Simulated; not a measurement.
**BrClGaHS: harmonic frequencies at the relaxed geometry**

A script is to give harmonic frequencies at the relaxed geometry; the system is BrClGaHS. SMILES: [SH][Ga]([Cl])[Br].

Program: an electronic-structure code through its Python package. Level of theory: r2SCAN/def2-SVP. These are calculated values, not measurements.

### 1 The system

Bond lengths: S1–Ga2 2.148 Å, Ga2–Cl3 2.189 Å, Ga2–Br4 2.382 Å, S1–H5 1.347 Å. Angles: S1–Ga2–Cl3 102.7°, S1–Ga2–Br4 121.8°, Cl3–Ga2–Br4 105.1°, Ga2–S1–H5 84.6°.

The script holds or builds the structure itself.

### 2 Script

freq_brclgahs.py reads:

```python
# -*- coding: utf-8 -*-
"""Harmonic frequencies of BrClGaHS at its relaxed geometry."""

import warnings

import dft
from ase import Atoms
from ase.thermochemistry import IdealGasThermo
import numpy as np


def main():
    warnings.simplefilter("ignore", dft.DeckWarning)

    atoms = Atoms(["S", "Ga", "Cl", "Br", "H"], positions=[
        (-1.4615, 0.9731, 0.3086),
        (0.1716, 0.155, -0.8215),
        (-0.2821, -1.986, -0.8448),
        (2.4241, 0.3021, -0.0598),
        (-0.8021, 0.4822, 1.376),
    ])
    system = dft.Crystal.molecule_from_ase(atoms)

    job = (
        system.calculation()
        .basis(gaussian="def2-SVP")
        .functional("r2SCAN")
    )
    symbols = [site.symbol for site in system.cartesian_sites]
    start = np.array([site.position_ang for site in system.cartesian_sites], dtype=float)
    report = job.relax(force_tolerance=0.003).run(threads=1).report
    end = np.array(report["positions_ang"])

    print("bond        before    after (A)")
    for i, j in [(0, 1), (0, 4), (1, 2), (1, 3)]:
        d0, d1 = (np.linalg.norm(xyz[i] - xyz[j]) for xyz in (start, end))
        print(f"{symbols[i]}{i}-{symbols[j]}{j}".ljust(10), f"{d0:8.4f} {d1:8.4f}")

    # frequencies need a stationary point, so they are taken at the relaxed geometry
    minimum = dft.Crystal.molecule()
    for symbol, xyz in zip(symbols, end):
        minimum = minimum.atom(symbol, xyz.tolist())
    vibrating = (
        minimum.calculation()
        .basis(gaussian="def2-SVP")
        .functional("r2SCAN")
        .phonons(temperatures=(100, 500, 100))
    )
    vib = vibrating.run(threads=1).report["vibrations"]
    sums = vib["harmonic_sums"]
    modes = [m["omega_inv_cm"] for m in sums["modes_at_gamma"] if m["rigid_motion"] == "no"]
    for number, w in enumerate(modes, start=1):
        print(f"mode {number:2d} {w:9.1f} 1/cm {w / 8065.544 * 1000:8.2f} meV")
    print("imaginary modes:", sum(w < 0 for w in modes), " zero-point energy:", round(sums["zero_point_energy_ev"], 4), "eV")
    # rigid rotor and ideal gas, symmetry number taken as one
    gas = IdealGasThermo(vib_energies=[w / 8065.544 for w in modes if w > 0], geometry="linear" if len(modes) == 3 * len(symbols) - 5 else "nonlinear",
                         atoms=Atoms(symbols, positions=end), symmetrynumber=1, spin=0.0)
    print(f"H(298 K) - E = {gas.get_enthalpy(298.15, verbose=False):.4f} eV")
    print(f"S(298 K, 1 bar) = {96485.33 * gas.get_entropy(298.15, 1e5, verbose=False):.1f} J/(mol K) with symmetry number 1")

    # all hydrogen replaced by deuterium
    heavier = vibrating.phonons(masses={"H": 2.014102}).run(threads=1).report["vibrations"]["harmonic_sums"]
    print("deuterated (1/cm):", " ".join(f"{m['omega_inv_cm']:.0f}" for m in heavier["modes_at_gamma"] if m["rigid_motion"] == "no"))
    print("zero-point energy falls by", round(sums["zero_point_energy_ev"] - heavier["zero_point_energy_ev"], 4), "eV")


if __name__ == "__main__":
    main()
```

### 3 What the engine is handed

The package turns the script's settings into the engine's input (first run):

```yaml
crystal:
  periodic: [false, false, false]
  atoms:
    - { symbol: S, position_ang: [-1.4615, 0.9731, 0.3086] }
    - { symbol: Ga, position_ang: [0.1716, 0.155, -0.8215] }
    - { symbol: Cl, position_ang: [-0.2821, -1.986, -0.8448] }
    - { symbol: Br, position_ang: [2.4241, 0.3021, -0.0598] }
    - { symbol: H, position_ang: [-0.8021, 0.4822, 1.376] }
basis:
  gaussian:
    orbitals: def2-SVP
hamiltonian:
  xc: r2scan
relax:
  f_tol: 0.003
```

### 4 Launch

The run is started by

```console
$ python freq_brclgahs.py
```

Output:

```text
bond        before    after (A)
S0-Ga1       2.1479   2.1817
S0-H4        1.3473   1.3535
Ga1-Cl2      2.1887   2.1331
Ga1-Br3      2.3823   2.2735
mode  1      97.9 1/cm    12.13 meV
mode  2     110.6 1/cm    13.71 meV
mode  3     123.5 1/cm    15.31 meV
mode  4     275.8 1/cm    34.20 meV
mode  5     286.3 1/cm    35.49 meV
mode  6     411.5 1/cm    51.02 meV
mode  7     457.1 1/cm    56.67 meV
mode  8     710.1 1/cm    88.04 meV
mode  9    2693.0 1/cm   333.89 meV
imaginary modes: 0  zero-point energy: 0.3202 eV
H(298 K) - E = 0.5236 eV
S(298 K, 1 bar) = 361.9 J/(mol K) with symmetry number 1
deuterated (1/cm): 96 110 123 199 286 403 455 526 1934
zero-point energy falls by 0.0641 eV
```

Run time: 6 min. Hardware: 1 thread of Intel Xeon Platinum 8259CL at 2.50GHz (Skylake/Cascade Lake), shared host; peak memory 0.31 GiB.

### 5 What changed from run to run

The engine's inputs for the other runs:

Run 2, against run 1:

```diff
@@ -4,5 +4,5 @@
-    - { symbol: S, position_ang: [-1.4615, 0.9731, 0.3086] }
-    - { symbol: Ga, position_ang: [0.1716, 0.155, -0.8215] }
-    - { symbol: Cl, position_ang: [-0.2821, -1.986, -0.8448] }
-    - { symbol: Br, position_ang: [2.4241, 0.3021, -0.0598] }
-    - { symbol: H, position_ang: [-0.8021, 0.4822, 1.376] }
+    - { symbol: S, position_ang: [-1.5316859207494122, 0.5634637991649984, 0.6382844329087394] }
+    - { symbol: Ga, position_ang: [0.1758412653548254, -0.38864125673589106, -0.3300231347470447] }
+    - { symbol: Cl, position_ang: [-0.15489534796186227, -2.043251786973422, -1.6350159113924452] }
+    - { symbol: Br, position_ang: [2.3044987846296703, 0.3341285493954972, 0.009734493345330907] }
+    - { symbol: H, position_ang: [-0.7437587812732211, 1.4607006951488177, 1.2755201198854194] }
@@ -14,2 +14,5 @@
-relax:
-  f_tol: 0.003
+phonons:
+  temperatures:
+    t_min: 100.0
+    t_max: 500.0
+    t_step: 100.0
```

Run 3, against run 1:

```diff
@@ -4,5 +4,5 @@
-    - { symbol: S, position_ang: [-1.4615, 0.9731, 0.3086] }
-    - { symbol: Ga, position_ang: [0.1716, 0.155, -0.8215] }
-    - { symbol: Cl, position_ang: [-0.2821, -1.986, -0.8448] }
-    - { symbol: Br, position_ang: [2.4241, 0.3021, -0.0598] }
-    - { symbol: H, position_ang: [-0.8021, 0.4822, 1.376] }
+    - { symbol: S, position_ang: [-1.5316859207494122, 0.5634637991649984, 0.6382844329087394] }
+    - { symbol: Ga, position_ang: [0.1758412653548254, -0.38864125673589106, -0.3300231347470447] }
+    - { symbol: Cl, position_ang: [-0.15489534796186227, -2.043251786973422, -1.6350159113924452] }
+    - { symbol: Br, position_ang: [2.3044987846296703, 0.3341285493954972, 0.009734493345330907] }
+    - { symbol: H, position_ang: [-0.7437587812732211, 1.4607006951488177, 1.2755201198854194] }
@@ -14,2 +14,7 @@
-relax:
-  f_tol: 0.003
+phonons:
+  temperatures:
+    t_min: 100.0
+    t_max: 500.0
+    t_step: 100.0
+  masses:
+    - { species: H, mass: 2.014102 }
```

Lines on the test bed's own set-up are left out of the output.

A comment line of the script is reworded here; the code is as run.

### 6 Run by run

The 3 runs, in the order started:

```csv
run,kind of run,energy from run 1 (eV),SCF cycles in all,CPU time (s)
1,relaxation,0.0000,120,120
2,phonons,0.0001,195,120
3,phonons,0.0001,195,110
```

### 7 The relaxation of run 1, step by step

Relaxation path:

| step | E - E(step 1) (eV) | largest force component (eV/Å) |
| --- | --- | --- |
| 1 | 0.0000 | 1.6855 |
| 2 | -0.5090 | 0.9071 |
| 3 | -0.7507 | 0.6016 |
| 4 | -0.8416 | 0.7261 |
| 5 | -0.8709 | 0.4312 |
| 6 | -0.9213 | 0.2093 |
| 7 | -0.9589 | 0.9681 |
| 8 | -0.9979 | 1.1674 |
| 9 | -1.0867 | 0.3336 |
| 10 | -1.0982 | 0.3471 |
| 11 | -1.0986 | 0.3403 |
| 12 | -1.0859 | 0.5606 |
| 13 | -1.1087 | 0.0446 |
| 14 | -1.1088 | 0.0519 |
| 15 | -1.1089 | 0.0037 |
| 16 | -1.1089 | 0.0006 |

Step 1 is the start. Step 12 was tried and not accepted.

Before: Bond lengths: S1–Ga2 2.148 Å, Ga2–Cl3 2.189 Å, Ga2–Br4 2.382 Å, S1–H5 1.347 Å. Angles: S1–Ga2–Cl3 102.7°, S1–Ga2–Br4 121.8°, Cl3–Ga2–Br4 105.1°, Ga2–S1–H5 84.6°.

After: Bond lengths: S1–Ga2 2.182 Å, Ga2–Cl3 2.133 Å, Ga2–Br4 2.274 Å, S1–H5 1.353 Å. Angles: S1–Ga2–Cl3 119.3°, S1–Ga2–Br4 121.9°, Cl3–Ga2–Br4 118.9°, Ga2–S1–H5 92.4°.

### 8 Vibrations

Frequencies (cm⁻¹; negative: imaginary): 98, 111, 124, 276, 286, 412, 457, 710, 2693.

### 9 Summary of results

| quantity | value |
| --- | --- |
| runs compared | 3 |
| highest frequency | 2693 cm⁻¹ |
| imaginary modes | 0 |
| zero-point energy | 0.320 eV |

What this shows: Run 1: After 14 moves the largest shift is 0.985 Å, of atom 5 (H). So large a move can change the bonding: the results belong to the relaxed structure. All frequencies are real, so the geometry is a minimum. The values are harmonic; measured fundamentals also hold anharmonic shifts, mostly downward for stretches. The frequencies are harmonic and unscaled, in a modest basis. The result belongs to the one conformer reached from this start, and soft torsions count as harmonic oscillators. The entropy takes a symmetry number of 1; a symmetric molecule's is lower by R ln(sigma).
